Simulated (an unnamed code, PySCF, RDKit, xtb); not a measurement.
# AlSiNH3Cl: from the formula to a structure, part 2 of 2

Task: start from the formula AlSiNH3Cl, draw up candidate structures, narrow them down in stages, and characterise the one that lies lowest at 298.15 K.

xtb, the unnamed code and PySCF; isolated molecules. Earlier steps stand in the parts before.

## Step 11: c333b at CCSD(T)/def2-TZVP

The input, input.yaml:

```yaml
crystal:
  periodic: [false, false, false]
  atoms:
    - symbol: Al
      position_ang: [-0.130697, -0.122204, 0.004959]
    - symbol: Cl
      position_ang: [0.670451, -1.284429, 1.959378]
    - symbol: N
      position_ang: [0.773903, -1.549601, -0.846435]
    - symbol: Si
      position_ang: [1.482367, -2.600854, 0.258358]
    - symbol: H
      position_ang: [0.619085, 1.276943, -0.029734]
    - symbol: H
      position_ang: [-1.714238, -0.235741, 0.027210]
    - symbol: H
      position_ang: [0.857677, -1.716487, -1.847193]
basis:
  gaussian:
    orbitals: def2-TZVP
correlation:
  method: ccsd_t
  frozen_orbitals: {Al: 5, H: 0, "N": 1, Cl: 5, Si: 5}
```

Command:

```console
$ dft run input.yaml --threads 2 --pin off --max-ram 4350MiB --events-out events.jsonl --progress --plain --runs-dir runs
```

Log, cut to the lines that bear on the results:

```text
Warning: RAYON_NUM_THREADS=2 ignored (pool sized by the plan → 2); use --threads N
Functional definition: HF
  name "HF"
[...]
1012 factors; integrals over basis functions are off by at most 1.5e-3 eV
[...]
mean field -28481.81126249 eV, -1046.6872582315 hartree, gradient 5.5e-6 eV, S^2 0.000000; 0 other end points of the search recorded, 0 dependent functions left out
16 core orbitals not correlated: weight in the atoms' cores, before any rotation towards them, 1.000 or more for the frozen orbitals, at most 0.000 for the correlated occupied ones
reference -28481.81126249 eV, -1046.6872582315 hartree; 11, 11 occupied and 133, 133 virtual orbitals, 1012 factors
second order -15.49656082 eV of doubles, -0.00000000 eV of singles
cycle   1  -16.13509397 eV  change   -6.4e-1 eV  update   1.0e-1
[...]
cycle  10  -16.69496049 eV  change    1.9e-5 eV  update   1.5e-5
perturbative correction -0.74381190 eV, -0.0273345831 hartree
Total energy: -28499.25003488 eV, -1047.3281212963 hartree
```

Wall time 8.4 s (2 threads of Intel Xeon 6975P-C (Granite Rapids), shared host); peak memory 1.2 GiB.

For c245a the log finds that unrestricted Hartree-Fock orbitals lie lower, a sign to watch the closed-shell reference there.

## Step 12: Putting it together

Energies in kcal/mol from c853a; G adds the thermal terms to the CCSD(T)/def2-TZVP energy.

| label | SMILES | spin | PBE0-D3(BJ)/def2-SVP | HF/def2-TZVP | MP2/def2-TZVP | CCSD(T)/def2-TZVP | G | share at equilibrium | T1 |
| --- | --- | --- | --- | --- | --- | --- | --- | --- | --- |
| c853a | [Cl][AlH]1[H][Si][NH]1 ‡ | singlet | 0.0 | 0.0 | 0.0 | 0.0 | 0.0 | 100.0 % | 0.015 |
| c333b | [NH]1[AlH2][Cl][Si]1 ‡ | singlet | 5.5 | 6.1 | 5.3 | 5.8 | 5.5 | < 0.1 % | 0.014 |
| c245a | [SiH][NH][AlH][Cl] | singlet | 9.1 | 2.9 | 7.9 | 7.6 | 6.6 | < 0.1 % | 0.013 |

‡ marks the bonded skeleton alone, with all bonds drawn single: no Lewis structure was assigned that passes a check against the bond lengths.

Lowest found: c853a, `[Cl][AlH]1[H][Si][NH]1` ‡, a singlet of point group C1. Bond lengths: Al1–Cl2 2.119 Å, Al1–N3 1.846 Å, N3–Si4 1.698 Å, Si4–H5 1.651 Å, N3–H6 1.014 Å, Al1–H7 1.575 Å. Angles: Cl2–Al1–N3 116.2°, Al1–N3–Si4 97.5°, Cl2–Al1–H7 119.0°, N3–Al1–H7 121.0°, Al1–N3–H6 137.4°, Si4–N3–H6 125.0°, N3–Si4–H5 86.8°.

```xyz
7

Al    2.3563   -1.6785    0.0811
Cl    0.4372   -2.4624    0.5222
N     2.7777   -1.5148   -1.7087
Si    2.4594    0.1457   -1.8616
H     2.1233    0.1353   -0.2451
H     3.0535   -2.1265   -2.4694
H     3.4863   -1.7654    1.1749
```

‡ marks the bonded skeleton alone, with all bonds drawn single: no Lewis structure was assigned that passes a check against the bond lengths.

## Step 13: Density, orbitals and dipole (PBE0/def2-TZVPD)

The input, input.yaml:

```yaml
crystal:
  periodic: [false, false, false]
  atoms:
    - {symbol: Al, position_ang: [2.356288, -1.678510, 0.081088]}
    - {symbol: Cl, position_ang: [0.437238, -2.462449, 0.522192]}
    - {symbol: "N", position_ang: [2.777651, -1.514840, -1.708660]}
    - {symbol: Si, position_ang: [2.459352, 0.145682, -1.861624]}
    - {symbol: H, position_ang: [2.123289, 0.135349, -0.245105]}
    - {symbol: H, position_ang: [3.053506, -2.126451, -2.469413]}
    - {symbol: H, position_ang: [3.486322, -1.765441, 1.174927]}
basis:
  gaussian:
    orbitals: def2-TZVPD
hamiltonian:
  xc: pbe0
output:
  forces: true
  orbitals: {seedname: orbitals}
```

Command:

```console
$ dft run input.yaml --threads 2 --pin off --max-ram 4350MiB --events-out events.jsonl --progress --plain --runs-dir runs
```

Log, cut to the lines that bear on the results:

```text
Warning: RAYON_NUM_THREADS=2 ignored (pool sized by the plan → 2); use --threads N
Functional definition: PBE0
  name "PBE0"
[...]
1230 factors; their error is unknown
[...]
mean field -28527.68619049 eV, -1048.3731307402 hartree, gradient 2.5e-5 eV, S^2 0.000000; 0 other end points of the search recorded, 0 dependent functions left out
[...]
reference -28527.68623485 eV, -1048.3731323703 hartree; 27, 27 occupied and 169, 169 virtual orbitals, 1230 factors
[...]
Atom 2 at     2.777651    -1.514840    -1.708660 Å, force    -0.028653     0.207025    -0.032011 eV/Å
Atom 3 at     2.459352     0.145682    -1.861624 Å, force     0.073162    -0.470316     0.096725 eV/Å
Atom 4 at     2.123289     0.135349    -0.245105 Å, force    -0.008895    -0.002357    -0.021512 eV/Å
Atom 5 at     3.053506    -2.126451    -2.469413 Å, force    -0.092002     0.202385     0.230173 eV/Å
Atom 6 at     3.486322    -1.765441     1.174927 Å, force    -0.032284    -0.005639    -0.031284 eV/Å
Dipole moment:     0.362215     0.202144    -0.509163 e Å
```

Wall time 3.3 s (2 threads of Intel Xeon 6975P-C (Granite Rapids), shared host).

## Step 14: Frequencies after a tight-binding relaxation (GFN2-xTB)

The input, start.xyz:

```xyz
7
c853a
Al     2.356288    -1.678510     0.081088
Cl     0.437238    -2.462449     0.522192
N      2.777651    -1.514840    -1.708660
Si     2.459352     0.145682    -1.861624
H      2.123289     0.135349    -0.245105
H      3.053506    -2.126451    -2.469413
H      3.486322    -1.765441     1.174927
```

Command:

```console
$ xtb start.xyz --gfn 2 --ohess tight
```

Log, cut to the lines that bear on the results:

```text
[...]
         ::                     SUMMARY                     ::
         :::::::::::::::::::::::::::::::::::::::::::::::::::::
         :: total energy             -11.892666436581 Eh    ::
         :: gradient norm              0.000476477333 Eh/a0 ::
         :: HOMO-LUMO gap              2.116204037934 eV    ::
         ::.................................................::
         :: SCC energy               -11.969497873482 Eh    ::
         :: -> isotropic ES            0.062697718606 Eh    ::
         :: -> anisotropic ES          0.001408117912 Eh    ::
         :: -> anisotropic XC         -0.013705492284 Eh    ::
         :: -> dispersion             -0.006164256813 Eh    ::
         :: repulsion energy           0.076831436901 Eh    ::
         :: add. restraining           0.000000000000 Eh    ::
         :: total charge               0.000000000000 e     ::
         :::::::::::::::::::::::::::::::::::::::::::::::::::::
[...]
          | TOTAL ENERGY              -11.892666436584 Eh   |
          | TOTAL ENTHALPY            -11.855944797164 Eh   |
          | TOTAL FREE ENERGY         -11.894347091686 Eh   |
          | GRADIENT NORM               0.000476382363 Eh/α |
[...]
```

## Step 15: Electronic excitations (TD-B3LYP/def2-SVPD)

An in-house driver calls PySCF's response routines at TD-B3LYP/def2-SVPD; it has no typed input.

Log:

```text
coarse grid: 7800 points
cycle   1  E = -1048.2836791407  dE =  1.737e-01  |g| = 5.712e-01  |ddm| = 3.386e+00
cycle   2  E = -1047.9792532336  dE =  3.044e-01  |g| = 1.196e+00  |ddm| = 1.761e+00
cycle   3  E = -1048.3583841777  dE = -3.791e-01  |g| = 1.511e-01  |ddm| = 1.189e+00
cycle   4  E = -1048.3649161161  dE = -6.532e-03  |g| = 4.293e-02  |ddm| = 2.616e-01
cycle   5  E = -1048.3654132057  dE = -4.971e-04  |g| = 8.237e-03  |ddm| = 7.717e-02
cycle   6  E = -1048.3654378257  dE = -2.462e-05  |g| = 1.875e-03  |ddm| = 1.669e-02
cycle   7  E = -1048.3654391000  dE = -1.274e-06  |g| = 3.176e-04  |ddm| = 4.098e-03
final grid: 62672 points
cycle   8  E = -1048.4860949464  dE = -7.681e-06  |g| = 3.173e-03  |ddm| = 2.811e-02
cycle   9  E = -1048.4860900212  dE =  4.925e-06  |g| = 5.534e-03  |ddm| = 8.541e-03
cycle  10  E = -1048.4860970339  dE = -7.013e-06  |g| = 8.489e-04  |ddm| = 5.371e-03
cycle  11  E = -1048.4860972374  dE = -2.034e-07  |g| = 9.991e-05  |ddm| = 1.263e-03
cycle  12  E = -1048.4860972401  dE = -2.742e-09  |g| = 2.752e-05  |ddm| = 2.122e-04
cycle  13  E = -1048.4860972404  dE = -2.597e-10  |g| = 6.490e-06  |ddm| = 5.091e-05
converged SCF energy = -1048.4860972404

Static polarisability (au): isotropic 77.882, principal 67.218 70.614 95.814

Singlet excitations
state   eV       nm        f      main configurations
  1   4.0710    304.6   0.02426   H->L 0.98
  2   4.9788    249.0   0.00076   H-1->L 0.99
  3   5.3493    231.8   0.01938   H-2->L 0.92
  4   5.5016    225.4   0.09418   H->L+1 0.81, H-3->L 0.13
  5   5.5364    223.9   0.03073   H-3->L 0.86, H->L+1 0.12
  6   6.1967    200.1   0.01934   H-2->L+1 0.90
  7   6.2742    197.6   0.01611   H-1->L+1 0.70, H-4->L 0.18
  8   6.3403    195.5   0.01077   H-4->L 0.49, H->L+2 0.25, H-1->L+1 0.11

Triplet excitations (Tamm-Dancoff, eV): 2.8053 4.0876 4.2928
```

The roots found:

| excited state | energy (eV) | strength |
| --- | --- | --- |
| 1 | 4.071 | 0.0243 |
| 2 | 4.979 | 0.0008 |
| 3 | 5.349 | 0.0194 |
| 4 | 5.502 | 0.0942 |
| 5 | 5.536 | 0.0307 |
| 6 | 6.197 | 0.0193 |
| 7 | 6.274 | 0.0161 |
| 8 | 6.340 | 0.0108 |

## Step 16: NMR shieldings (GIAO PBE0/pcSseg-1)

An in-house driver calls PySCF's response routines at GIAO PBE0/pcSseg-1; it has no typed input.

Log:

```text
coarse grid: 7800 points
cycle   1  E = -1048.1843777368  dE =  1.839e-01  |g| = 5.279e-01  |ddm| = 2.506e+00
cycle   2  E = -1048.0044182418  dE =  1.800e-01  |g| = 9.899e-01  |ddm| = 1.173e+00
cycle   3  E = -1048.2482556043  dE = -2.438e-01  |g| = 1.329e-01  |ddm| = 8.068e-01
cycle   4  E = -1048.2529033445  dE = -4.648e-03  |g| = 3.251e-02  |ddm| = 1.650e-01
cycle   5  E = -1048.2531182801  dE = -2.149e-04  |g| = 4.985e-03  |ddm| = 3.671e-02
cycle   6  E = -1048.2531252312  dE = -6.951e-06  |g| = 1.327e-03  |ddm| = 7.876e-03
final grid: 62672 points
cycle   7  E = -1048.2713512629  dE = -1.167e-05  |g| = 5.089e-03  |ddm| = 1.042e-02
cycle   8  E = -1048.2713418441  dE =  9.419e-06  |g| = 7.962e-03  |ddm| = 8.406e-03
cycle   9  E = -1048.2713555643  dE = -1.372e-05  |g| = 1.269e-03  |ddm| = 5.913e-03
cycle  10  E = -1048.2713559182  dE = -3.539e-07  |g| = 2.177e-04  |ddm| = 1.278e-03
cycle  11  E = -1048.2713559311  dE = -1.296e-08  |g| = 2.908e-05  |ddm| = 2.677e-04
cycle  12  E = -1048.2713559313  dE = -1.658e-10  |g| = 7.851e-06  |ddm| = 3.460e-05
converged SCF energy = -1048.2713559313

GIAO shielding tensors (ppm)
atom      isotropic    diamagn.    paramagn.     s11        s22        s33       span
  0 Al     491.545     794.778    -303.233    389.752    423.979    660.904    271.152
  1 Cl     964.358    1150.198    -185.840    879.322    892.416   1121.337    242.015
  2 N       16.329     323.971    -307.643   -290.894     67.947    271.933    562.828
  3 Si     165.012     876.963    -711.951   -275.976    379.454    391.559    667.535
  4 H       23.907      34.353     -10.447     20.740     22.739     28.240      7.500
  5 H       22.018      29.526      -7.508     16.838     24.070     25.147      8.310
  6 H       27.016      27.159      -0.143     22.962     24.890     33.196     10.234
```

Isotropic shieldings (absolute, not shifts):

| atoms | shielding (ppm) |
| --- | --- |
| Al1 | 491.5 |
| Cl2 | 964.4 |
| N3 | 16.3 |
| Si4 | 165.0 |
| H5 | 23.91 |
| H6 | 22.02 |
| H7 | 27.02 |

## Step 17: The cation at the same geometry (PBE0/def2-TZVPD)

Changes to input.yaml since step 13:

```diff
@@ -11,8 +11,5 @@
 basis:
-  gaussian:
-    orbitals: def2-TZVPD
-hamiltonian:
-  xc: pbe0
-output:
-  forces: true
-  orbitals: {seedname: orbitals}
+  gaussian: {orbitals: def2-TZVPD}
+total_charge: 1
+magnetization: {spin_polarized: true, initial_magnetization: 1}
+hamiltonian: {xc: {name: PBE0}}
```

Command:

```console
$ dft run input.yaml --threads 2 --pin off --max-ram 4350MiB --events-out events.jsonl --progress --plain --runs-dir runs
```

Log, cut to the lines that bear on the results:

```text
Warning: RAYON_NUM_THREADS=2 ignored (pool sized by the plan → 2); use --threads N
Functional definition: PBE0
  name "PBE0"
[...]
1230 factors; their error is unknown
[...]
mean field -28518.07920803 eV, -1048.0200806469 hartree, gradient 1.9e-5 eV, S^2 0.758966; 5 other end points of the search recorded, 0 dependent functions left out
reference -28518.07924988 eV, -1048.0200821849 hartree; 27, 26 occupied and 169, 170 virtual orbitals, 1230 factors
Total energy: -28518.07924988 eV, -1048.0200821849 hartree
```

Wall time 9.9 s (2 threads of Intel Xeon 6975P-C (Granite Rapids), shared host); peak memory 0.67 GiB.

Difference from the parent: 9.61 eV.

## Step 18: The anion at the same geometry (PBE0/def2-TZVPD)

Changes to input.yaml since step 17:

```diff
@@ -12,4 +12,5 @@
   gaussian: {orbitals: def2-TZVPD}
-total_charge: 1
+total_charge: -1
 magnetization: {spin_polarized: true, initial_magnetization: 1}
 hamiltonian: {xc: {name: PBE0}}
+scf: {lower_state_search: "off"}
```

Command:

```console
$ dft run input.yaml --threads 2 --pin off --max-ram 4350MiB --events-out events.jsonl --progress --plain --runs-dir runs
```

Log, cut to the lines that bear on the results:

```text
Warning: RAYON_NUM_THREADS=2 ignored (pool sized by the plan → 2); use --threads N
Functional definition: PBE0
  name "PBE0"
[...]
1230 factors; their error is unknown
[...]
mean field -28528.33473427 eV, -1048.3969642846 hartree, gradient 9.4e-6 eV, S^2 0.758618; 0 other end points of the search recorded, 0 dependent functions left out
reference -28528.33477857 eV, -1048.3969659126 hartree; 28, 27 occupied and 168, 169 virtual orbitals, 1230 factors
Total energy: -28528.33477857 eV, -1048.3969659126 hartree
Checks for a lower state left out: stability, starts, cluster_reference, orbital_swaps, neighbouring_geometries, increment
```

It took 3.6 s on 2 threads of Intel Xeon 6975P-C (Granite Rapids), shared host; peak memory 0.6 GiB.

Parent less the species with the added electron: 0.65 eV.

## Step 19: The triplet at the same geometry (PBE0/def2-TZVPD)

Changes to input.yaml since step 18:

```diff
@@ -11,6 +11,8 @@
 basis:
-  gaussian: {orbitals: def2-TZVPD}
-total_charge: -1
-magnetization: {spin_polarized: true, initial_magnetization: 1}
-hamiltonian: {xc: {name: PBE0}}
-scf: {lower_state_search: "off"}
+  gaussian:
+    orbitals: def2-TZVPD
+magnetization:
+  spin_polarized: true
+  initial_magnetization: 2
+hamiltonian:
+  xc: {name: PBE0}
```

Command:

```console
$ dft run input.yaml --threads 2 --pin off --max-ram 4350MiB --events-out events.jsonl --progress --plain --runs-dir runs
```

Log, cut to the lines that bear on the results:

```text
Warning: RAYON_NUM_THREADS=2 ignored (pool sized by the plan → 2); use --threads N
Functional definition: PBE0
  name "PBE0"
[...]
1230 factors; their error is unknown
[...]
mean field -28525.01344658 eV, -1048.2749092133 hartree, gradient 1.2e-5 eV, S^2 2.005793; 2 other end points of the search recorded, 0 dependent functions left out
reference -28525.01349212 eV, -1048.2749108867 hartree; 28, 26 occupied and 168, 170 virtual orbitals, 1230 factors
Total energy: -28525.01349212 eV, -1048.2749108867 hartree
```

It took 5.4 s on 2 threads of Intel Xeon 6975P-C (Granite Rapids), shared host; peak memory 0.67 GiB.

It lies 2.67 eV above the singlet.

## Step 20: Stability of the closed-shell solution (PBE0/def2-SVP)

The input, geometry.xyz:

```xyz
7

Al     2.356288    -1.678510     0.081088
Cl     0.437238    -2.462449     0.522192
N      2.777651    -1.514840    -1.708660
Si     2.459352     0.145682    -1.861624
H      2.123289     0.135349    -0.245105
H      3.053506    -2.126451    -2.469413
H      3.486322    -1.765441     1.174927
```

The input, calc.py:

```python
from pyscf import gto, dft

mol = gto.Mole()
mol.atom = 'geometry.xyz'
mol.verbose = 3
mol.basis = 'def2-svp'
mol.spin = 0
mol.max_memory = 3100
mol.build()

calc0 = dft.RKS(mol)
calc0.xc = 'pbe0'
calc0 = calc0.density_fit(auxbasis='def2-universal-jkfit')
calc0.max_cycle = 100
calc0.grids.level = 3
calc0.kernel()
if not calc0.converged:
    calc0 = calc0.newton().run(calc0.mo_coeff, calc0.mo_occ)

etot = calc0.e_tot
print('E(%s) = %.9f' % ('PBE0', etot))
mo_i, mo_e, stable_i, stable_e = calc0.stability(internal=True, external=True, return_status=True)
print('stable: internal', stable_i, 'external', stable_e)
```

Command:

```console
$ OMP_NUM_THREADS=2 python calc.py
```

Log:

```text
converged SCF energy = -1047.96101532893
E(PBE0) = -1047.961015329
<class 'pyscf.df.df_jk.DFRKS'> wavefunction is stable in the internal stability analysis
<class 'pyscf.df.df_jk.DFRKS'> wavefunction is stable in the real -> complex stability analysis
<class 'pyscf.df.df_jk.DFRKS'> wavefunction is stable in the RHF/RKS -> UHF/UKS stability analysis
stable: internal True external True
```

## Step 21: Summary of results

The summary covers parts 1 to 2.

```
                                                       quantity                                                                                value
                                         lowest structure found                                                [Cl][AlH]1[H][Si][NH]1 ‡, singlet, C1
                                                  next finalist                            [NH]1[AlH2][Cl][Si]1 ‡, singlet, 5.5 kcal/mol higher in G
                      share at equilibrium, among the finalists                                                                              100.0 %
                                                         funnel  69 starts, 47 minima at GFN2-xTB, 12 screening runs, 2 rescued, 6 relaxed, 3 ranked
harmonic wavenumbers, lowest and highest (PBE0-D3(BJ)/def2-SVP)                                                                    105 and 3662 cm⁻¹
                            rotational constants, same geometry                                                         0.2947, 0.0554, 0.05226 cm⁻¹
                                dipole moment (PBE0/def2-TZVPD)                                                                               3.15 D
                                  HOMO energy (PBE0/def2-TZVPD)                                                                             -7.62 eV
                                  LUMO energy (PBE0/def2-TZVPD)                                                                             -2.38 eV
                                HOMO–LUMO gap (PBE0/def2-TZVPD)                                                                              5.23 eV
                         lowest excitation (TD-B3LYP/def2-SVPD)                                                                  4.07 eV (f = 0.024)
                   strongest of the states computed, same level                                                                  5.50 eV (f = 0.094)
            lowest triplet excitation, same level, Tamm-Dancoff                                                                              2.81 eV
                                     vertical ionisation energy                                                                              9.61 eV
                                     vertical electron affinity                                                                              0.65 eV
                                  vertical triplet less singlet                                                                             +2.67 eV
```

What this shows: `[Cl][AlH]1[H][Si][NH]1` ‡ comes out lowest. The margin of 5.5 kcal/mol over the next finalist is beyond the usual error of the last level; it says nothing of structures that weren't ranked. PBE0-D3(BJ)/def2-SVP, HF/def2-TZVP and MP2/def2-TZVP already put its bonding pattern lowest among the structures in one piece. Lowest found is not proven lowest: the search is finite, and each finalist counts with one conformer. Patterns outside the rules of the enumeration were met only by chance. The lowest isomer need not be the one that is made and kept in a bottle, which depends on barriers.

‡ marks the bonded skeleton alone, with all bonds drawn single: no Lewis structure was assigned that passes a check against the bond lengths.
